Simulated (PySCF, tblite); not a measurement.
# C3H10SeSi2: geometry, infrared bands and NMR shifts

Wanted: the infrared bands and NMR shifts of C3H10SeSi2 (`C=CC([SiH3])([SiH3])[SeH]`), by calculation.

Computed with tblite 0.8.0 and PySCF 2.14.0, with density-fitted response routines of our own, on a single molecule in the gas phase. Atoms count from 0, in the outputs and in this text.

## (1) The molecule as given

16 atoms, charge 0, multiplicity 1; geometry from: force field or distance geometry start.

Bonds of the start (Å): C0–C1 1.35, C1–C2 1.50, C2–Si3 1.88, C2–Si4 1.87, C2–Se5 1.96, C0–H6 1.08, C0–H7 1.09, C1–H8 1.09, Si3–H9 1.46, Si3–H10 1.48, Si3–H11 1.46, Si4–H12 1.47, Si4–H13 1.48, Si4–H14 1.46, Se5–H15 1.55.

## (2) Relaxing the molecule with GFN2-xTB

Job settings and geometry (Å):

```
{"job": {"kind": "relax", "xc": "GFN2-xTB", "basis": "xTB"}, "charge": 0, "multiplicity": 1}
C      1.875900     0.730000     1.122800
C      0.544100     0.523900     1.020400
C     -0.109100     0.108200    -0.261800
Si    -1.980200     0.034700    -0.048200
Si     0.464500    -1.588400    -0.804300
Se     0.258800     1.401900    -1.683400
H      2.519100     0.618400     0.259500
H      2.309100     1.034200     2.076500
H     -0.045300     0.656800     1.927300
H     -2.618700    -0.362200    -1.303600
H     -2.308500    -0.966900     0.994000
H     -2.487200     1.341800     0.376100
H     -0.237300    -1.972900    -2.036700
H      1.917600    -1.559900    -1.069100
H      0.171700    -2.560200     0.245400
H     -0.282100     2.569600    -0.826300
```

Command:

```bash
OMP_NUM_THREADS=1 python probes_run.py task.json out
```

This one command runs all jobs of the session in turn.

Output:

```text
step      E/eV     max force
  0    -492.28258    1.892
  1    -492.37259    1.430
  2    -492.43062    0.389
  3    -492.44369    0.271
  4    -492.44877    0.154
  5    -492.45376    0.227
  6    -492.45682    0.198
  7    -492.45996    0.121
  8    -492.46182    0.101
  9    -492.46350    0.131
 10    -492.46550    0.140
 11    -492.46827    0.135
 12    -492.47126    0.170
 13    -492.47372    0.177
 14    -492.47558    0.148
 15    -492.47727    0.094
 16    -492.47862    0.095
 17    -492.47956    0.079
 18    -492.48039    0.084
 19    -492.48138    0.093
 20    -492.48265    0.124
 21    -492.48416    0.119
 22    -492.48570    0.117
 23    -492.48717    0.098
 24    -492.48845    0.103
 25    -492.48938    0.096
 26    -492.48999    0.065
 27    -492.49048    0.049
 28    -492.49104    0.069
 29    -492.49168    0.088
 30    -492.49240    0.081
 31    -492.49312    0.064
 32    -492.49380    0.061
 33    -492.49442    0.064
 34    -492.49509    0.070
 35    -492.49606    0.091
 36    -492.49765    0.119
 37    -492.49978    0.131
 38    -492.50186    0.114
 39    -492.50374    0.115
 40    -492.50546    0.114
 41    -492.50753    0.138
 42    -492.51035    0.161
 43    -492.51319    0.136
 44    -492.50950    0.483
 45    -492.51718    0.130
 46    -492.51899    0.098
 47    -492.52220    0.362
 48    -492.52616    0.097
 49    -492.52803    0.099
 50    -492.52760    0.321
 51    -492.53151    0.081
 52    -492.53295    0.084
 53    -492.53595    0.292
 54    -492.53955    0.068
 55    -492.54080    0.075
 56    -492.54237    0.092
 57    -492.54315    0.091
 58    -492.54587    0.092
 59    -492.54757    0.096
 60    -492.54940    0.154
 61    -492.55083    0.175
 62    -492.55246    0.180
 63    -492.55408    0.137
 64    -492.55545    0.103
 65    -492.55568    0.131
 66    -492.55713    0.095
 67    -492.55781    0.074
 68    -492.55955    0.099
 69    -492.56069    0.084
 70    -492.56260    0.104
 71    -492.56418    0.097
 72    -492.56556    0.071
 73    -492.56621    0.067
 74    -492.56684    0.074
 75    -492.56747    0.084
 76    -492.56813    0.067
 77    -492.56868    0.057
 78    -492.56908    0.049
 79    -492.56940    0.039
 80    -492.56973    0.040
 81    -492.57008    0.038
 82    -492.57038    0.038
 83    -492.57058    0.035
 84    -492.57074    0.029
 85    -492.57094    0.028
 86    -492.57125    0.036
 87    -492.57160    0.051
 88    -492.57185    0.035
 89    -492.57196    0.023
 90    -492.57201    0.021
 91    -492.57207    0.026
 92    -492.57216    0.034
 93    -492.57228    0.034
 94    -492.57235    0.025
 95    -492.57239    0.014
 96    -492.57241    0.012
 97    -492.57243    0.018
 98    -492.57246    0.024
 99    -492.57250    0.023
100    -492.57253    0.015
101    -492.57256    0.007
```

Hardware: 1 thread of Arm Neoverse N1, shared host.

Relaxation path: (not every step is listed)

```
step  energy from step 0 (eV)  largest force (eV/Å)
   0                   0.0000                1.8919
   1                  -0.0900                1.4297
   2                  -0.1480                0.3885
   3                  -0.1611                0.2715
   4                  -0.1662                0.1537
   5                  -0.1712                0.2266
   6                  -0.1742                0.1985
   7                  -0.1774                0.1210
   8                  -0.1792                0.1007
  16                  -0.1960                0.0947
  24                  -0.2059                0.1027
  32                  -0.2112                0.0609
  40                  -0.2229                0.1135
  48                  -0.2436                0.0970
  56                  -0.2598                0.0918
  64                  -0.2729                0.1027
  72                  -0.2830                0.0706
  80                  -0.2871                0.0398
  88                  -0.2893                0.0351
  96                  -0.2898                0.0121
  97                  -0.2899                0.0183
  98                  -0.2899                0.0236
  99                  -0.2899                0.0234
 100                  -0.2899                0.0149
 101                  -0.2900                0.0070
```

Close pairs (by a distance rule), those that changed most:

```
   bond  before (Å)  after (Å)  change (Å)
Se5–H15       1.546      1.457      -0.089
 C2–Si4       1.871      1.921      +0.050
 C2–Se5       1.957      1.998      +0.041
 C2–Si3       1.885      1.917      +0.033
  C0–C1       1.352      1.322      -0.030
  C1–C2       1.498      1.480      -0.018
Si3–H10       1.482      1.464      -0.018
  C0–H7       1.091      1.076      -0.014
```

The final coordinates are the input of the step that follows.

## (3) Infrared spectrum with GFN2-xTB

Job settings and geometry (Å):

```
{"job": {"kind": "ir", "xc": "GFN2-xTB", "basis": "xTB"}, "charge": 0, "multiplicity": 1}
C      1.617455     1.140422     1.222890
C      0.680132     0.232803     1.011301
C     -0.065559    -0.047700    -0.235807
Si    -1.950670     0.176415     0.032691
Si     0.413611    -1.791014    -0.884883
Se     0.419774     1.164269    -1.747810
H      1.958386     1.801619     0.441343
H      2.093045     1.250817     2.182218
H      0.376340    -0.418473     1.824694
H     -2.641216    -0.159555    -1.208699
H     -2.374177    -0.700941     1.126083
H     -2.177947     1.577457     0.397078
H     -0.371488    -2.076492    -2.085774
H      1.844607    -1.785748    -1.189897
H      0.116742    -2.756126     0.173879
H      0.053366     2.401192    -1.070718
```

Output:

```text
mode    cm-1     km/mol
  1      67.5      0.35
  2     127.8      0.55
  3     129.6      0.62
  4     136.9      0.33
  5     148.9      0.19
  6     168.7      0.19
  7     203.9      1.63
  8     228.6      4.19
  9     260.9      1.86
 10     377.9      1.82
 11     420.3      5.79
 12     513.9     14.64
 13     524.6      2.42
 14     534.7     51.04
 15     559.6     80.95
 16     596.2     32.53
 17     666.4     30.92
 18     741.8     17.17
 19     756.7     50.62
 20     762.0     47.28
 21     769.2    194.19
 22     775.6    535.46
 23     783.4    316.36
 24     798.4    330.60
 25     856.9     72.48
 26     891.0     53.30
 27     985.2     26.50
 28     998.7      9.41
 29    1093.2     39.05
 30    1291.9      5.17
 31    1402.4      1.17
 32    1688.6     35.29
 33    1961.9    422.13
 34    2248.1    257.25
 35    2255.2    101.63
 36    2271.9    218.19
 37    2275.1    120.33
 38    2275.8    560.92
 39    2300.3    367.25
 40    3010.8     46.17
 41    3082.2     22.69
 42    3120.7     47.78
```

Which atoms move in the most intense modes:

```
cm⁻¹  km/mol                                   atoms
 776   535.5  H14 25 %, H13 22 %, H11 15 %, H10 12 %
 783   316.4  H11 28 %, H13 25 %, H10 16 %, H12 15 %
 798   330.6   H11 16 %, H9 14 %, H13 14 %, H12 12 %
1962   422.1                                H15 99 %
2248   257.2                      H11 81 %, H10 11 %
2272   218.2                      H12 69 %, H13 19 %
2276   560.9                      H14 55 %, H13 23 %
2300   367.2                                 H9 91 %
```

## (4) NMR shieldings: PBE0/pcSseg-1

The job, as its differences from that of step 3:

```diff
@@ -1,2 +1,2 @@
-{"job": {"kind": "ir", "xc": "GFN2-xTB", "basis": "xTB"}, "charge": 0, "multiplicity": 1}
+{"job": {"kind": "nmr", "xc": "PBE0", "basis": "pcSseg-1"}, "charge": 0, "multiplicity": 1}
 C      1.617455     1.140422     1.222890
```

Method: GIAO PBE0/pcSseg-1 NMR shielding, non-relativistic, gas phase.

Output:

```text
coarse grid: 60416 points
cycle   1  E = -3099.8225197577  dE = -6.549e-01  |g| = 7.244e-01  |ddm| = 3.785e+00
cycle   2  E = -3099.8230083650  dE = -4.886e-04  |g| = 4.976e-01  |ddm| = 6.925e-01
cycle   3  E = -3099.8547079245  dE = -3.170e-02  |g| = 1.396e-01  |ddm| = 5.111e-01
cycle   4  E = -3099.8594422168  dE = -4.734e-03  |g| = 3.539e-02  |ddm| = 1.820e-01
cycle   5  E = -3099.8597482250  dE = -3.060e-04  |g| = 9.901e-03  |ddm| = 4.114e-02
cycle   6  E = -3099.8597717803  dE = -2.356e-05  |g| = 2.913e-03  |ddm| = 1.260e-02
cycle   7  E = -3099.8597735647  dE = -1.784e-06  |g| = 1.384e-03  |ddm| = 3.742e-03
final grid: 124272 points
cycle   8  E = -3099.8597809696  dE =  1.017e-06  |g| = 2.463e-03  |ddm| = 4.598e-03
cycle   9  E = -3099.8597767881  dE =  4.181e-06  |g| = 4.672e-03  |ddm| = 6.762e-03
cycle  10  E = -3099.8597825608  dE = -5.773e-06  |g| = 3.000e-04  |ddm| = 4.498e-03
cycle  11  E = -3099.8597825838  dE = -2.303e-08  |g| = 2.416e-05  |ddm| = 3.098e-04
cycle  12  E = -3099.8597825840  dE = -1.442e-10  |g| = 6.970e-06  |ddm| = 3.421e-05
converged SCF energy = -3099.8597825840

GIAO shielding tensors (ppm)
atom      isotropic    diamagn.    paramagn.     s11        s22        s33       span
  0 C       65.451     253.944    -188.493    -39.512     69.230    166.635    206.147
  1 C       41.044     257.307    -216.263    -75.733     47.229    151.635    227.368
  2 C      157.640     253.948     -96.308    135.048    151.510    186.362     51.314
  3 Si     399.851     880.141    -480.290    352.936    377.893    468.724    115.788
  4 Si     407.999     880.029    -472.030    361.168    392.524    470.306    109.138
  5 Se    1751.809    2999.554   -1247.745   1381.225   1606.200   2268.002    886.777
  6 H       25.840      32.619      -6.779     22.164     23.061     32.294     10.130
  7 H       26.177      29.501      -3.324     23.892     24.704     29.936      6.045
  8 H       25.212      32.773      -7.562     22.968     23.544     29.123      6.155
  9 H       27.368      29.713      -2.344     23.750     25.580     32.774      9.024
 10 H       27.255      29.758      -2.503     23.113     24.956     33.696     10.583
 11 H       28.025      29.861      -1.836     24.036     26.695     33.343      9.307
 12 H       27.509      29.574      -2.064     23.641     25.639     33.248      9.606
 13 H       27.881      29.175      -1.295     23.726     26.425     33.491      9.765
 14 H       27.564      29.538      -1.974     23.938     25.323     33.430      9.491
 15 H       29.527      31.783      -2.256     20.923     25.762     41.898     20.975
```

It took 59 s on 1 thread of Arm Neoverse N1, shared host; peak memory 0.99 GiB.

The references, computed at this level on geometries of the same kind, shield at (ppm): 1H TMS 31.72, 13C TMS 186.9, 29Si TMS 349.2, 77Se Me2Se 1758. Their shielding less the atom's gives the shift. The references are single molecules in the gas phase. Atoms listed in one row are averaged.

```
                      atoms                                                 environment  σ (ppm)  δ (ppm)
                         C1                                                   alkene CH     41.0    145.9
                         C0                                        terminal =CH2 carbon     65.5    121.5
                         C2  allylic fully substituted sp3 carbon bonded to Se and 2 Si    157.6     29.3
                         H8                                    hydrogen on an alkene CH    25.21     6.51
                         H6                          hydrogen on a terminal =CH2 carbon    25.84     5.88
                         H7                          hydrogen on a terminal =CH2 carbon    26.18     5.54
H9, H10, H11, H12, H13, H14                           hydrogen on a silicon bonded to C    27.60     4.12
                        H15                          hydrogen on a selenium bonded to C    29.53     2.19
                   Si3, Si4                                    silicon bonded to C, 3 H    403.9    -54.8
                        Se5                                     selenium bonded to C, H     1752        7
```

Charges from the same density, by scheme (e):

```
   atoms  Mulliken    IAO  Hirshfeld  ESP fit
      C0     -0.13  -0.33      -0.11    -0.33
      C1     -0.13  -0.14      -0.06    -0.05
      C2     -0.90  -0.57      -0.15    -0.45
Si3, Si4      0.57   0.60       0.29     0.32
     Se5     -0.08   0.01       0.04    -0.15
```

Mayer bond orders: C0–C1 1.99, C1–C2 0.95, C2–Si3 0.80, C2–Si4 0.80, C2–Se5 1.05.

## (5) Results

```
                                                                quantity                             value
                               strongest single infrared mode (GFN2-xTB)             2276 cm⁻¹, 561 km/mol
                                            zero-point energy (GFN2-xTB)                     64.4 kcal/mol
                                  13C shifts against TMS (PBE0/pcSseg-1)            145.9, 121.5, 29.3 ppm
  1H shifts against TMS (PBE0/pcSseg-1, means over atoms taken as alike)  6.51, 5.88, 5.54, 4.12, 2.19 ppm
29Si shifts against TMS (PBE0/pcSseg-1, means over atoms taken as alike)                         -54.8 ppm
                               77Se shifts against Me2Se (PBE0/pcSseg-1)                             7 ppm
```

In words: Relaxing lowered the energy by 0.290 eV in 101 steps; the close pair that moved most is Se5–H15, from 1.546 to 1.457 Å. All 42 modes are real, so the xTB geometry is a minimum. Unscaled tight-binding wavenumbers are off by several per cent, some by more. Its intensities can rank the bands wrongly. The most deshielded carbon is C1 (alkene CH), at 145.9 ppm: the olefinic region. H8 (hydrogen on an alkene CH) lies farthest downfield among hydrogen, at 6.51 ppm; olefinic region. At PBE0/pcSseg-1: The widest tensor belongs to Se5: span 887 ppm, with a paramagnetic part of -1248 ppm. Spin-orbit coupling is left out, which matters for shieldings and couplings at and beside the heavy atoms.
